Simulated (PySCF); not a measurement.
# GeHBr (SMILES [GeH][Br]) at QCISD(T)/STO-6G

Aim: the energy change on altering one bond length of GeHBr at QCISD(T)/STO-6G, from 2 runs. 

The results are computed with PySCF 2.14.0.

12 further runs of the same task are left out: 3 that didn't finish, 9 set aside as unsound or not needed.

**1. The system as given**

The species is GeHBr (3 atoms), meant as a singlet with charge 0. SMILES: `[GeH][Br]`. The coordinates come from a PBE0-D4/def2-TZVP relaxation.

Bond lengths: Ge1–Br2 2.339 Å, Ge1–H3 1.598 Å. Angles: Br2–Ge1–H3 93.3°.

**2. A single-point energy at QCISD(T)/STO-6G**

run.py reads:

```python
from pyscf import gto, scf, cc

molecule = gto.Mole()
molecule.atom = '''
Ge   0.359400  -0.859900   0.094000
Br   0.673600   1.417200   0.525900
H   -1.044000  -0.622200  -0.633200
'''
molecule.spin = 0
molecule.basis = 'sto-6g'
molecule.verbose = 3
molecule.charge = 0
molecule.max_memory = 1860
molecule.build()

calc0 = scf.RHF(molecule)
calc0.conv_tol = 1e-10
calc0.kernel()
if not calc0.converged:
    calc0 = calc0.newton().run(calc0.mo_coeff, calc0.mo_occ)

mycc = cc.QCISD(calc0, frozen=18)
mycc.kernel()
e_t = mycc.qcisd_t()
energy = mycc.e_tot + e_t
print('E = %.10f Eh' % energy)
```

Command:

```
OMP_NUM_THREADS=1 python run.py
```

What it wrote:

```text
converged SCF energy = -4624.48119047707
E(QCISD) = -4624.533320932289  E_corr = -0.05213045521383392
QCISD(T) correction = -0.00106497305995013
E = -4624.5343859053 Eh
```

Wall time 2.4 s (1 thread of Arm Neoverse V1, shared host); peak memory 0.11 GiB.

**3. The distorted shape at the same level**

input.py reads:

```python
from pyscf import gto, scf, cc

molecule = gto.Mole()
molecule.atom = '''
Ge   0.202306  -1.998404  -0.121941
Br   0.673600   1.417200   0.525900
H   -1.201094  -1.760704  -0.849141
'''
molecule.charge = 0
molecule.max_memory = 1860
molecule.basis = 'sto-6g'
molecule.verbose = 3
molecule.build()

mf = scf.RHF(molecule)
mf.conv_tol = 1e-10
mf.kernel()
if not mf.converged:
    mf = mf.newton().run(mf.mo_coeff, mf.mo_occ)

mycc = cc.QCISD(mf, frozen=18)
mycc.kernel()
e_t = mycc.qcisd_t()
e_tot = mycc.e_tot + e_t
print(f'total energy: {e_tot:.8f} hartree')
```

Command:

```
OMP_NUM_THREADS=1 python input.py
```

What it wrote:

```text
converged SCF energy = -4624.31263018054
E(QCISD) = -4624.402544821586  E_corr = -0.089914641041693
QCISD(T) correction = -5.97581699810182e-05
total energy: -4624.40260458 hartree
```

It took 2.1 s on 1 thread of Arm Neoverse V1, shared host; peak memory 0.11 GiB.

**4. Outcome**

At QCISD(T)/STO-6G, 18 core orbitals frozen:

| quantity | value |
| --- | --- |
| first shape: total energy | -4624.53439 Eh |
| first shape: dipole moment (Hartree–Fock density) | 2.22 D |
| first shape: HOMO energy (Hartree–Fock orbitals) | -6.66 eV |
| first shape: LUMO energy (Hartree–Fock orbitals) | 3.82 eV |
| first shape: HOMO–LUMO gap (Hartree–Fock orbitals) | 10.48 eV |
| first shape: correlation energy (18 core orbitals frozen) | -53.2 mEh |
| first shape: (T) correction | -1.06 mEh |
| first shape: T1 diagnostic | 0.010 |
| distorted shape: total energy | -4624.40260 Eh |
| distorted shape: dipole moment (Hartree–Fock density) | 7.99 D |
| distorted shape: HOMO energy (Hartree–Fock orbitals) | -4.74 eV |
| distorted shape: LUMO energy (Hartree–Fock orbitals) | 2.19 eV |
| distorted shape: HOMO–LUMO gap (Hartree–Fock orbitals) | 6.92 eV |
| distorted shape: correlation energy (18 core orbitals frozen) | -90.0 mEh |
| distorted shape: (T) correction | -0.06 mEh |
| distorted shape: T1 diagnostic | 0.048 |
| energy change with the Ge1–Br2 bond stretched from 2.339 to 3.508 Å | 3.586 eV |

**Reading.** One bond (distorted shape) is far stretched, which a spin-restricted single reference describes badly; perturbation theory on it can break down and give far too much correlation. With the Ge1–Br2 bond stretched from 2.339 to 3.508 Å the energy rises by 3.59 eV (346 kJ/mol). The first shape isn't relaxed at this level, so the change isn't measured from a minimum. A restricted reference can't describe the breaking bond well at this length. The minimal basis adds a large error of its own. Mulliken charges (first shape) of the mean-field density run from -0.28 on Br2 to +0.46 on Ge1; they depend strongly on the basis. The triples (first shape) make up 2.0 % of the correlation energy. The T1 diagnostic (distorted shape) of 0.048 is above the customary mark for such species, so a single reference may not serve. The triples (distorted shape) make up 0.1 % of the correlation energy.
